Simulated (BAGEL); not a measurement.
# CHFGaN (SMILES N#[C][GaH][F]): HF/3-21G (density fitting with qzvpp-jkfit)

Aim: the energy change on altering one bond length of CHFGaN at HF/3-21G (density fitting with qzvpp-jkfit), from 2 runs. 

The calculation is run with BAGEL 1.2.2.

4 further runs of the same task are left out: 4 that didn't finish.

### 1 The structure to begin with

CHFGaN has 5 atoms, charge 0, and is taken as a singlet. As SMILES, `N#[C][GaH][F]`. Geometry: relaxed at PBE0-D4/def2-TZVP.

Bond lengths: N1–C2 1.152 Å, C2–Ga3 1.931 Å, Ga3–F4 1.741 Å, Ga3–H5 1.539 Å. Angles: N1–C2–Ga3 177.5°, C2–Ga3–F4 112.3°, C2–Ga3–H5 127.5°, F4–Ga3–H5 120.2°.

### 2 The energy at HF/3-21G (density fitting with qzvpp-jkfit)

calc.json

```json
{ "bagel" : [

{
  "title" : "molecule",
  "basis" : "3-21g",
  "df_basis" : "qzvpp-jkfit",
  "angstrom" : "true",
  "geometry" : [
    { "atom" : "N", "xyz" : [    1.214000,   -1.657200,    1.266000 ] },
    { "atom" : "C", "xyz" : [    0.641000,   -0.864700,    0.656300 ] },
    { "atom" : "Ga", "xyz" : [   -0.259700,    0.519000,   -0.345500 ] },
    { "atom" : "F", "xyz" : [   -1.724700,   -0.053500,   -1.092600 ] },
    { "atom" : "H", "xyz" : [    0.179200,    1.982700,   -0.525600 ] }
  ]
},
{
  "title" : "hf"
},
{
  "title" : "print",
  "file" : "orbitals.molden",
  "orbitals" : "true"
}

]}
```

On the command line:

```sh
$ BAGEL_NUM_THREADS=1 BAGEL calc.json > calc.out
```

The log of the run:

```text
* using 1 threads per process

  ===============================================================
  ===============================================================

  *** Geometry ***

  { "atom" : "N", "xyz" : [      2.294128,     -3.131654,      2.392393 ] },
  { "atom" : "C", "xyz" : [      1.211314,     -1.634046,      1.240227 ] },
  { "atom" : "Ga", "xyz" : [     -0.490762,      0.980768,     -0.652900 ] },
  { "atom" : "F", "xyz" : [     -3.259211,     -0.101100,     -2.064715 ] },
  { "atom" : "H", "xyz" : [      0.338639,      3.746760,     -0.993240 ] },

  Number of auxiliary basis functions:      513

  Since a DF basis is specified, we compute 2- and 3-index integrals:
    o Being stored without compression. Storage requirement is 0.011 GB

  Number of basis functions:       51
  Number of electrons      :       54

    * METHOD: MOLECULE                             0.14

  *** RHF ***

  === Nuclear Repulsion ===
   224.0305036451

      * DIIS with orbital gradients will be used.

  === RHF iteration (3-21g) ===
      0      -2104.99093831          0.02972225           0.03
      1      -2105.08862204          0.02388898           0.03
      2      -2105.18580619          0.00280922           0.03
      3      -2105.18773058          0.00146941           0.03
      4      -2105.18822997          0.00022178           0.03
      5      -2105.18825479          0.00008102           0.03
      6      -2105.18825891          0.00003788           0.03
      7      -2105.18826012          0.00001594           0.03
      8      -2105.18826036          0.00000746           0.03
      9      -2105.18826041          0.00000374           0.03
     10      -2105.18826042          0.00000117           0.03
     11      -2105.18826042          0.00000053           0.03
     12      -2105.18826042          0.00000017           0.03
     13      -2105.18826042          0.00000006           0.03
     14      -2105.18826042          0.00000002           0.03
     15      -2105.18826042          0.00000001           0.03
     16      -2105.18826042          0.00000001           0.03
    * SCF iteration converged.

    * Permanent dipole moment:
           (   -0.156587,    -1.235680,     0.287108) a.u.

    * METHOD: HF                                   0.65

    * METHOD: PRINT                                0.00

  ===============================================================
```

Run time: 0.95 s. Hardware: 1 thread of Intel Xeon 6975P-C (Granite Rapids), shared host; peak memory 0.095 GiB.

### 3 The distorted shape, same level

input.json

```json
{ "bagel": [

{
  "title": "molecule",
  "basis": "3-21g",
  "df_basis": "qzvpp-jkfit",
  "angstrom": "true",
  "geometry": [
    { "atom": "N", "xyz": [       1.148155,      -1.876790,       1.293019 ] },
    { "atom": "C", "xyz": [       0.575155,      -1.084290,       0.683319 ] },
    { "atom": "Ga", "xyz": [      -0.325545,       0.299410,      -0.318481 ] },
    { "atom": "F", "xyz": [      -1.790545,      -0.273090,      -1.065581 ] },
    { "atom": "H", "xyz": [       0.179200,       1.982700,      -0.525600 ] }
  ]
},

{
  "title": "hf"
},

{
  "title": "print",
  "file": "orbitals.molden",
  "orbitals": "true"
}

]}
```

On the command line:

```sh
$ BAGEL_NUM_THREADS=1 BAGEL input.json > input.out
```

The log of the run:

```text
* using 1 threads per process

  ===============================================================
  ===============================================================

  *** Geometry ***

  { "atom" : "N", "xyz" : [      2.169698,     -3.546619,      2.443452 ] },
  { "atom" : "C", "xyz" : [      1.086885,     -2.049011,      1.291286 ] },
  { "atom" : "Ga", "xyz" : [     -0.615191,      0.565803,     -0.601842 ] },
  { "atom" : "F", "xyz" : [     -3.383640,     -0.516065,     -2.013656 ] },
  { "atom" : "H", "xyz" : [      0.338639,      3.746760,     -0.993240 ] },

  Number of auxiliary basis functions:      513

  Since a DF basis is specified, we compute 2- and 3-index integrals:
    o Being stored without compression. Storage requirement is 0.011 GB

  Number of basis functions:       51
  Number of electrons      :       54

    * METHOD: MOLECULE                             0.24

  *** RHF ***

  === Nuclear Repulsion ===
   222.4302195395

      * DIIS with orbital gradients will be used.

  === RHF iteration (3-21g) ===
      0      -2104.97998281          0.02968304           0.05
      1      -2105.07615791          0.02408746           0.05
      2      -2105.17489179          0.00282194           0.04
      3      -2105.17690274          0.00149318           0.04
      4      -2105.17743136          0.00022191           0.04
      5      -2105.17745662          0.00008093           0.05
      6      -2105.17746074          0.00003748           0.05
      7      -2105.17746192          0.00001566           0.05
      8      -2105.17746215          0.00000737           0.05
      9      -2105.17746220          0.00000335           0.05
     10      -2105.17746220          0.00000109           0.05
     11      -2105.17746220          0.00000039           0.05
     12      -2105.17746221          0.00000017           0.05
     13      -2105.17746221          0.00000005           0.05
     14      -2105.17746221          0.00000002           0.05
     15      -2105.17746221          0.00000001           0.05
     16      -2105.17746221          0.00000001           0.05
    * SCF iteration converged.

    * Permanent dipole moment:
           (   -0.130978,    -1.100072,     0.260911) a.u.

    * METHOD: HF                                   0.97

    * METHOD: PRINT                                0.00

  ===============================================================
```

Run time: 1.4 s. Hardware: 1 thread of Intel Xeon 6975P-C (Granite Rapids), shared host; peak memory 0.095 GiB.

### 4 Summary of results

At HF/3-21G (density fitting with qzvpp-jkfit):

```
                                                          quantity           value
                                         first shape: total energy  -2105.18826 Eh
                                        first shape: dipole moment          3.25 D
                                          first shape: HOMO energy       -13.15 eV
                                          first shape: LUMO energy         0.63 eV
                                        first shape: HOMO–LUMO gap        13.78 eV
                                     distorted shape: total energy  -2105.17746 Eh
                                    distorted shape: dipole moment          2.89 D
                                      distorted shape: HOMO energy       -12.83 eV
                                      distorted shape: LUMO energy         0.57 eV
                                    distorted shape: HOMO–LUMO gap        13.40 eV
energy change with the Ga3–H5 bond stretched from 1.539 to 1.770 Å        0.294 eV
```

In words: With the Ga3–H5 bond stretched from 1.539 to 1.770 Å the energy rises by 0.29 eV (6.8 kcal/mol). The first shape isn't relaxed at this level, so the change isn't measured from a minimum.
